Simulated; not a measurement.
**Zr5Sn4Au7: random occupations of a lattice**

The task, for Zr5Sn4Au7: see how the arrangement of the elements on one lattice changes energy, volume and gap.

All numbers below are computed with an electronic-structure code (DFT PBEsol, scalar-relativistic, plane waves, PAW).

### Step 1. The starting structure

The cell holds 16 atoms (Au7Sn4Zr5): a = 6.351 Å, b = 6.351 Å, c = 10.162 Å, α = 90.00°, β = 90.00°, γ = 120.00°.

The sites of an ideal hcp lattice, at a guessed lattice constant, take 4 Sn, 7 Au, 5 Zr (sublattices apart by semicolons), with a shake of 0.02 Å. Warren-Cowley parameters of the first shell (negative: unlike neighbours preferred): Au-Sn +0.33, Au-Zr -0.07, Sn-Zr -0.07. In a cell this small the draw can fall short of the order aimed at.

As a file:

```
CELL_PARAMETERS angstrom
3.17563 -5.50034 0.00000
3.17563 5.50034 0.00000
0.00000 0.00000 10.16200
ATOMIC_POSITIONS crystal
Zr 0.83661 0.17196 0.62356
Zr 0.83439 0.66488 0.62586
Zr 0.16354 0.33460 0.37421
Zr 0.67231 0.83489 0.87108
Zr 0.17462 0.83295 0.37718
Sn 0.33740 0.16718 0.62363
Sn 0.67212 0.33169 0.87402
Sn 0.17160 0.33842 0.87386
Sn 0.17418 0.83968 0.87579
Au 0.32941 0.16780 0.12726
Au 0.83511 0.16814 0.12397
Au 0.32628 0.66366 0.12367
Au 0.32839 0.67025 0.62399
Au 0.83896 0.66868 0.12710
Au 0.66911 0.33507 0.37865
Au 0.66376 0.83178 0.37719
```

### Step 2. Relaxing on a coarse mesh

Cell and atoms move without symmetry, on a coarse mesh with loose thresholds.

input.yaml

```yaml
crystal:
  lattice:
    - [3.17562528, -5.50034432, 0.0]
    - [3.17562528, 5.50034432, 0.0]
    - [0.0, 0.0, 10.16200092]
  atoms:
    - { symbol: Zr, position: [0.8366095409, 0.171958229, 0.6235634904] }
    - { symbol: Zr, position: [0.8343891578, 0.6648765843, 0.6258647684] }
    - { symbol: Zr, position: [0.1635395143, 0.3345960381, 0.374205402] }
    - { symbol: Zr, position: [0.672305623, 0.8348936772, 0.8710786337] }
    - { symbol: Zr, position: [0.1746199492, 0.8329513237, 0.3771770773] }
    - { symbol: Sn, position: [0.3373950245, 0.1671790144, 0.6236254022] }
    - { symbol: Sn, position: [0.6721167859, 0.3316888964, 0.8740164901] }
    - { symbol: Sn, position: [0.1716013963, 0.3384159503, 0.873864761] }
    - { symbol: Sn, position: [0.1741754082, 0.8396766632, 0.8757910006] }
    - { symbol: Au, position: [0.3294135833, 0.1678011591, 0.1272583495] }
    - { symbol: Au, position: [0.8351102048, 0.1681392467, 0.1239671903] }
    - { symbol: Au, position: [0.3262756536, 0.6636605337, 0.1236726193] }
    - { symbol: Au, position: [0.3283925291, 0.6702523474, 0.6239943888] }
    - { symbol: Au, position: [0.8389580798, 0.668678693, 0.1270950494] }
    - { symbol: Au, position: [0.6691115113, 0.3350650901, 0.3786497456] }
    - { symbol: Au, position: [0.6637646715, 0.8317797942, 0.3771893142] }
  symmetry: { detect: false }
basis:
  ecutwfc: 420
kpoints:
  mp_grid: { grid: [3, 3, 2], shift: [0.0, 0.0, 0.5] }
hamiltonian:
  xc: pbesol
scf:
  occupations: { method: gaussian, width: 0.1 }
  lower_state_search: "off"
output:
  forces: true
  stress: true
  eigenvalues: true
relax:
  adjacent_minimum: "off"
  f_tol: 0.04
  max_steps: 50
  cell: { stress_tol: 0.3 }
```

Launch:

```console
$ dft run input.yaml --threads 4 --pin off --max-ram 9216MiB --backend cpu --events-out ev --progress --plain --runs-dir out
```

Standard output (excerpt; [...] marks lines left out):

```text
Warning: RAYON_NUM_THREADS=4 ignored (pool sized by the plan → 4); use --threads N
[...]
Pseudopotentials: kind: paw
Pseudopotential: Zr, paw, valence charge 12, recommended cutoff 420 eV (normal), Zr.paw
Pseudopotential: Sn, paw, valence charge 14, recommended cutoff 420 eV (normal), Sn.paw
Pseudopotential: Au, paw, valence charge 19, recommended cutoff 420 eV (normal), Au.paw
Functional definition: PBEsol
[...]
Crystal: 16 atoms, lattice volume = 355.000 Å³
Basis set: ecut = 420 eV, 6945 PW (Γ), exchange–correlation on 90×90×144 points (8 copies of the dense FFT grid, shifted against one another)
Bands: 150, of which v1, the nominal top of the filled ones, is band 125 counted from 1 (124 counted from 0)
[...]
relax step  12: F+E_penalty+E_count = -135498.69499034 eV  Δ(F+E_penalty+E_count) = -2.837e-2 eV  max|allowed force component| = 5.226e-2 eV/Å  Δτ_max = 0.0454 Å  P = -0.085 GPa  Ω = 317.250 Å³  energy of the carried Pulay correction = +7.924e-3 eV  (7 SCF iters, dr2 threshold 1.60e-6 eV, accepted)
relax step  13: F+E_penalty+E_count = -135498.69686139 eV  Δ(F+E_penalty+E_count) = -1.871e-3 eV  max|allowed force component| = 1.597e-2 eV/Å  Δτ_max = 0.0139 Å  P = -0.024 GPa  Ω = 317.080 Å³  energy of the carried Pulay correction = +7.962e-3 eV  (7 SCF iters, dr2 threshold 1.71e-7 eV, accepted)
[...]
SCF iter   6: F=-135498.691590 eV  HF=-135498.691590 eV  |F-HF|=2.04e-10  |Δ(HF+E_count)|=  1.16e-10  Δρ=1.11e-7  dr2=2.36e-10  ethr=1.00e-12  ⟨swp⟩=2.1  Hψ=3563  notcnv=0
[...]
```

### Step 3. The log goes on: elements placed on the hcp lattice with like neighbours

The log, continued:

```text
relax step  14: F+E_penalty+E_count = -135498.69158989 eV  Δ(F+E_penalty+E_count) = +5.272e-3 eV  max|allowed force component| = 1.557e-2 eV/Å  Δτ_max = 0.0000 Å  P = -0.025 GPa  Ω = 317.080 Å³  stress off target by 4.84e-2 GPa  SCF on the basis re-selected at this cell (its energy is not comparable with the rows above)  (6 SCF iters)
basis re-selected at this cell: Δ(F+E_penalty+E_count) = +5.272e-3 eV, ΔP = -0.001 GPa vs the last step (what re-selecting the basis moved, of the pressure what is left beyond the Pulay correction that the steps carried, after the strain that the cell walked since its last selection, with what the two solves' SCF thresholds leave and, on support functions, any second-order correction that the steps lacked; it is no measure of the basis error at this ecutwfc). The dense FFT grid was sized anew with the basis: this SCF ran on 40×45×72 points, the steps before it on 45×45×72, so part of this shift can come from that change (see relax.cell in the input reference). This SCF's stress stands 4.84e-2 GPa from its target on what of the cell is left free (relax.cell.stress_tol is 3.00e-1 GPa) and its largest allowed force component is 1.56e-2 eV/Å (relax.f_tol is 4.00e-2 eV/Å): within both
SCF converged after 6 iterations
Free energy (F): -135498.691590 eV
Harris-Foulkes:  -135498.691590 eV  (|F-HF|=2.04e-10)
Internal energy: -135498.648466 eV  (E = F + TS)
E sigma→0 (E₀):  -135498.670028 eV
Entropy (-TS):   -0.043124 eV (-2.695 meV/atom)
Fermi energy:    16.994304 eV
--- Per-component energies (eV) ---
  E_band       = -2344.046199
  E_kinetic    = 6655.337399
  E_local      = -21364.232325  (includes V_loc(G=0)·N_el)
  E_nonlocal   = 812.068606
  E_hartree    = 9600.600420
  E_xc         = -3916.480910
  E_vxc        = -3276.899361  (∫ρ·V_xc dr)
  E_paw        = -97718.274314  (= ΣΔE_a)
  E_vpaw       = -4371.532163  (= ΣTr[D̂ρ^β])
  E_aug_tail   = 0.009733  (compensation charges beyond the density's cutoff)
  E_ewald      = -29571.811389
  E_core_change = 4.134315  (= ΣΔE_core)
  E_smearing   = -0.043124  (= −TS)
  E_closure    = -0.000000  (closes the sum)
  Σ components = -135498.691590   (vs F -135498.691590, Δ=0.00e0)
--- Forces (eV/Å), atoms counted from 1 ---
  atom   1  Zr    -0.00034750     0.00188841    -0.00453107
  atom   2  Zr     0.00169616    -0.00084809    -0.01361374
  atom   3  Zr    -0.00299749     0.00528832     0.00329453
  atom   4  Zr    -0.00303016     0.00165856     0.00611123
  atom   5  Zr    -0.00526143     0.00264883     0.00361248
  atom   6  Sn     0.00230807    -0.00152335    -0.00425186
  atom   7  Sn     0.00291664     0.00147377     0.00518911
  atom   8  Sn     0.00182831    -0.00257022     0.00334214
  atom   9  Sn     0.00010545    -0.00151059     0.00418299
  atom  10  Au    -0.00072705    -0.00215412    -0.01556456
  atom  11  Au    -0.00268660    -0.00585024    -0.00097210
  atom  12  Au    -0.00237678     0.00062611    -0.00518576
  atom  13  Au    -0.00335197    -0.00039167     0.00647369
  atom  14  Au     0.00426663     0.00635399    -0.00171523
  atom  15  Au    -0.00050737     0.00060017     0.00613092
  atom  16  Au     0.00816520    -0.00568961     0.00752046
  max |Σ_I F_I| component: 2.32e-5 eV/Å
--- Stress (GPa, compression-positive) ---
       -0.026416       0.005946      -0.018394
        0.005946      -0.021918       0.007521
       -0.018394       0.007521      -0.026723
  P = ⅓ Tr σ = -0.0250 GPa (-0.250 kbar)
--- Band table (eV; the first three rows and the last of 9) ---
  k-point 0: bands = ["-89.3731", "-89.3214", "-89.2959", "-89.1756", "-89.1437", "-89.0723", "-89.0719", "-40.7904", "-40.7617", "-40.7195", "-40.7068", "-40.6906", "-40.6827", "-40.6700", "-40.6533", "-40.6371", "-40.6141", "-40.5862", "-40.5322", "-40.5174", "-40.5146", "-40.5062", "-40.5058", "-40.4733", "-40.4505", "-40.4440", "-40.3544", "-40.3435", "-32.3478", "-32.3203", "-32.1545", "-32.0858", "-32.0641", "-10.5253", "-10.4616", "-10.4361", "-10.4217", "-10.4099", "-10.3532", "-10.3422", "-10.2939", "-10.2714", "-10.2414", "-10.2260", "-10.1754", "-10.1202", "-10.0033", "-9.8956", "-4.6929", "-4.6884", "-4.5842", "-4.5474", "-4.5380", "-4.5075", "-4.4977", "-4.4792", "-4.4111", "-4.4058", "-4.3774", "-4.3687", "-4.3633", "-4.3413", "-4.3049", "-4.2942", "-4.2774", "-4.2685", "-4.2642", "-4.2562", "6.0791", "7.7799", "9.2145", "9.5734", "9.9803", "10.3085", "10.5031", "10.5052", "10.6312", "10.7563", "10.8960", "10.9164", "11.0538", "11.0731", "11.1564", "11.3974", "11.5238", "11.5583", "11.5598", "11.6997", "11.7508", "11.7568", "11.8976", "12.1239", "12.2407", "12.2606", "12.3511", "12.3921", "12.4540", "12.5392", "12.6188", "12.6599", "12.7255", "12.7994", "12.8890", "12.9483", "13.2134", "13.2985", "13.4260", "13.4779", "13.6205", "13.8668", "14.0248", "14.0818", "14.2197", "14.3375", "14.3769", "14.9894", "15.3943", "15.7163", "15.8637", "15.8748", "15.8902", "15.9937", "16.1654", "16.3972", "16.4492", "16.5946", "17.1944", "17.5104", "17.7355", "18.0860", "18.2738", "18.3277", "18.7273", "18.7973", "18.8765", "19.1774", "19.2862", "19.3329", "19.4867", "19.6054", "19.7510", "19.8663", "19.9042", "20.2371", "20.4239", "20.6057", "20.7281", "20.9933", "21.2475", "21.4041"]
  k-point 1: bands = ["-89.3731", "-89.3214", "-89.2959", "-89.1756", "-89.1437", "-89.0723", "-89.0719", "-40.7904", "-40.7618", "-40.7193", "-40.7069", "-40.6901", "-40.6828", "-40.6709", "-40.6499", "-40.6373", "-40.6175", "-40.5865", "-40.5260", "-40.5178", "-40.5119", "-40.5055", "-40.5000", "-40.4750", "-40.4570", "-40.4473", "-40.3530", "-40.3475", "-32.3411", "-32.3266", "-32.1536", "-32.0822", "-32.0683", "-10.4627", "-10.4467", "-10.4323", "-10.4208", "-10.4188", "-10.3614", "-10.3165", "-10.2932", "-10.2605", "-10.2511", "-10.2310", "-10.2100", "-10.1304", "-10.0367", "-9.9347", "-4.6877", "-4.6739", "-4.6057", "-4.5496", "-4.5419", "-4.5032", "-4.4818", "-4.4578", "-4.4119", "-4.3932", "-4.3787", "-4.3689", "-4.3614", "-4.3440", "-4.3158", "-4.2988", "-4.2820", "-4.2679", "-4.2649", "-4.2578", "6.6028", "7.9499", "8.5243", "9.6711", "9.8569", "10.4003", "10.6136", "10.7502", "10.8894", "10.9468", "11.0292", "11.0624", "11.1574", "11.2094", "11.2548", "11.2989", "11.4155", "11.4842", "11.5785", "11.6409", "11.7139", "11.8255", "11.8842", "11.9094", "12.0154", "12.1212", "12.1478", "12.2022", "12.3202", "12.3591", "12.5062", "12.5848", "12.7149", "12.7906", "12.8457", "12.9733", "13.1122", "13.1838", "13.2404", "13.3421", "13.3702", "13.4691", "13.6630", "13.8372", "14.1400", "14.4184", "14.7913", "15.0605", "15.2721", "15.4844", "15.7918", "16.0577", "16.1550", "16.4102", "16.5539", "16.6687", "16.9734", "17.2303", "17.3835", "17.4737", "17.8364", "17.9005", "18.1326", "18.4479", "18.5145", "18.6253", "18.7296", "18.8915", "19.1512", "19.2136", "19.2809", "19.4460", "19.6616", "19.9320", "20.0421", "20.2112", "20.3828", "20.6603", "20.9178", "21.2635", "21.3110", "21.4225"]
  k-point 2: bands = ["-89.3731", "-89.3214", "-89.2959", "-89.1756", "-89.1437", "-89.0723", "-89.0719", "-40.7904", "-40.7618", "-40.7193", "-40.7069", "-40.6901", "-40.6828", "-40.6709", "-40.6499", "-40.6373", "-40.6175", "-40.5865", "-40.5260", "-40.5178", "-40.5119", "-40.5055", "-40.5000", "-40.4750", "-40.4570", "-40.4473", "-40.3530", "-40.3475", "-32.3411", "-32.3266", "-32.1536", "-32.0822", "-32.0683", "-10.4628", "-10.4466", "-10.4325", "-10.4206", "-10.4189", "-10.3615", "-10.3166", "-10.2932", "-10.2606", "-10.2510", "-10.2310", "-10.2100", "-10.1304", "-10.0367", "-9.9347", "-4.6877", "-4.6739", "-4.6057", "-4.5496", "-4.5419", "-4.5033", "-4.4818", "-4.4577", "-4.4120", "-4.3932", "-4.3788", "-4.3689", "-4.3614", "-4.3440", "-4.3158", "-4.2988", "-4.2820", "-4.2679", "-4.2649", "-4.2577", "6.6020", "7.9658", "8.5230", "9.4604", "10.1450", "10.3270", "10.6230", "10.7404", "10.8629", "10.9255", "11.0471", "11.0716", "11.1559", "11.2066", "11.2867", "11.3629", "11.4203", "11.4725", "11.5299", "11.6734", "11.7351", "11.8160", "11.8816", "11.9008", "12.0224", "12.0910", "12.1639", "12.2220", "12.3317", "12.3612", "12.5291", "12.5474", "12.6120", "12.7834", "12.8898", "12.9890", "13.0416", "13.1411", "13.2240", "13.3181", "13.3591", "13.4396", "13.7449", "13.9252", "14.0916", "14.5028", "14.6944", "15.0399", "15.4551", "15.5212", "15.6976", "16.0116", "16.1054", "16.3486", "16.6543", "16.7091", "17.0451", "17.1117", "17.4257", "17.6166", "17.6900", "18.0276", "18.1697", "18.2900", "18.4067", "18.5852", "18.8272", "18.8600", "18.9671", "19.2562", "19.4107", "19.5052", "19.7101", "19.7306", "20.0228", "20.2694", "20.4720", "20.7155", "20.9462", "21.0775", "21.3978", "21.7148"]
  k-point 8: bands = ["-89.3731", "-89.3214", "-89.2959", "-89.1756", "-89.1437", "-89.0723", "-89.0719", "-40.7904", "-40.7618", "-40.7193", "-40.7069", "-40.6900", "-40.6828", "-40.6710", "-40.6499", "-40.6373", "-40.6175", "-40.5865", "-40.5260", "-40.5177", "-40.5119", "-40.5057", "-40.4999", "-40.4749", "-40.4572", "-40.4472", "-40.3530", "-40.3475", "-32.3411", "-32.3266", "-32.1536", "-32.0823", "-32.0683", "-10.4628", "-10.4466", "-10.4325", "-10.4208", "-10.4187", "-10.3614", "-10.3166", "-10.2932", "-10.2606", "-10.2511", "-10.2309", "-10.2100", "-10.1304", "-10.0367", "-9.9347", "-4.6880", "-4.6740", "-4.6057", "-4.5494", "-4.5419", "-4.5040", "-4.4818", "-4.4572", "-4.4121", "-4.3929", "-4.3794", "-4.3686", "-4.3605", "-4.3444", "-4.3158", "-4.2988", "-4.2820", "-4.2679", "-4.2650", "-4.2577", "6.6018", "7.9681", "8.5203", "9.4612", "10.1461", "10.3260", "10.6234", "10.7403", "10.8629", "10.9250", "11.0481", "11.0721", "11.1571", "11.2057", "11.2880", "11.3626", "11.4203", "11.4726", "11.5286", "11.6718", "11.7350", "11.8189", "11.8804", "11.9004", "12.0237", "12.0911", "12.1648", "12.2216", "12.3305", "12.3608", "12.5291", "12.5448", "12.6121", "12.7843", "12.8890", "12.9885", "13.0392", "13.1425", "13.2239", "13.3178", "13.3592", "13.4402", "13.7446", "13.9254", "14.0910", "14.5035", "14.6939", "15.0400", "15.4556", "15.5183", "15.6969", "16.0113", "16.1051", "16.3476", "16.6558", "16.7104", "17.0451", "17.1105", "17.4286", "17.6218", "17.6853", "18.0238", "18.1692", "18.2912", "18.4121", "18.5832", "18.8280", "18.8586", "18.9672", "19.2566", "19.4104", "19.5048", "19.7093", "19.7302", "20.0232", "20.2710", "20.4693", "20.7152", "20.9484", "21.0805", "21.3997", "21.7141"]
--- Relaxed structure (13 steps of the walk, 12 accepted, 1 SCFs on fresh bases) ---
  F+E_penalty+E_count = -135498.69158989 eV   max|allowed force component| = 1.557e-2 eV/Å   (the final SCF, on the basis selected at the relaxed cell)
  cell:  # Å, volume = 317.0798 Å³
    - [2.51368937404832, -5.325632407681084, 0.015307818035823208]
    - [3.355255928670067, 5.811511085483444, 0.0005557886623337883]
    - [0.025381770776996326, -0.01362734106664676, 9.763244848183119]
  atoms:
    - { symbol: Zr, position: [0.7510755988452972, 0.1297394436113838, 0.648935772299933] }
    - { symbol: Zr, position: [0.7502160316100805, 0.6217449772678719, 0.6490883983144231] }
    - { symbol: Zr, position: [0.2534787593612336, 0.38134788744686327, 0.3329985341998453] }
    - { symbol: Zr, position: [0.761527909752082, 0.8812024804137677, 0.9222790125201785] }
    - { symbol: Zr, position: [0.25353422992371755, 0.8728850712728857, 0.33249486976793374] }
    - { symbol: Sn, position: [0.24790608255954372, 0.1239217398871114, 0.5856831959518454] }
    - { symbol: Sn, position: [0.7387590439785033, 0.36980462623526345, 0.9298028246893008] }
    - { symbol: Sn, position: [0.251724615618424, 0.3906119880293818, 0.8422835857359995] }
    - { symbol: Sn, position: [0.2518913917811962, 0.8624269428216247, 0.842651054246924] }
    - { symbol: Au, position: [0.2426683474686777, 0.12229690677842887, 0.09195158038243036] }
    - { symbol: Au, position: [0.7560871614196976, 0.12810329392179587, 0.1706431130983655] }
    - { symbol: Au, position: [0.2654322729625882, 0.632666242159804, 0.09323382311519723] }
    - { symbol: Au, position: [0.24720564366358186, 0.6249314287860562, 0.5757524525359965] }
    - { symbol: Au, position: [0.7559739124888448, 0.6288247836157773, 0.17064032555401432] }
    - { symbol: Au, position: [0.7570419943111879, 0.379056987402261, 0.40644354298651136] }
    - { symbol: Au, position: [0.7432556377553414, 0.8720484411497225, 0.4061315974011003] }
```

Run time: 6.6 min. Hardware: 4 threads of Intel Xeon at 2.50GHz (Skylake/Cascade Lake), shared host; peak memory 1.5 GiB.

The steps of the relaxation:

```csv
step,energy from step 1 (eV/cell),largest force component (eV/Å),pressure (GPa),volume (Å³)
1,0.0000,1.3480,-10.70,355.00
2,-2.0423,0.4529,1.89,311.52
3,-2.2605,0.2017,0.22,317.03
4,-2.3674,0.2575,0.39,317.38
5,-2.5561,0.3738,-0.19,318.81
6,-2.8412,0.4232,-0.10,318.47
7,-3.2533,0.5869,-0.29,318.51
8,-3.7158,0.3922,-0.03,317.13
9,-3.9520,0.2037,0.10,316.29
10x,-3.9214,0.1384,-0.39,319.40
11,-3.9562,0.2550,-0.02,317.19
12,-3.9846,0.0523,-0.09,317.25
13,-3.9865,0.0160,-0.02,317.08
14,-3.9812,0.0156,-0.03,317.08
```

Step 1 is the start. Step 14 repeats the geometry before on a plane-wave basis chosen anew for that cell, so the energy can jump there without any move; the table keeps such jumps. 1 step was tried and not accepted (10; marked x where the table lists them).

| input's cell | before | after | change |
| --- | --- | --- | --- |
| a (Å) | 6.351 | 5.889 | -7.3 % |
| b (Å) | 6.351 | 6.711 | +5.7 % |
| c (Å) | 10.162 | 9.763 | -3.9 % |
| β (°) | 90.00 | 89.72 | -0.28° |
| γ (°) | 120.00 | 124.73 | +4.73° |
| volume (Å³/atom) | 22.19 | 19.82 | -10.7 % |

The atom that moved most is Zr4, by 0.66 Å, apart from the change of the cell.

(Continued in part 2 of 3.)
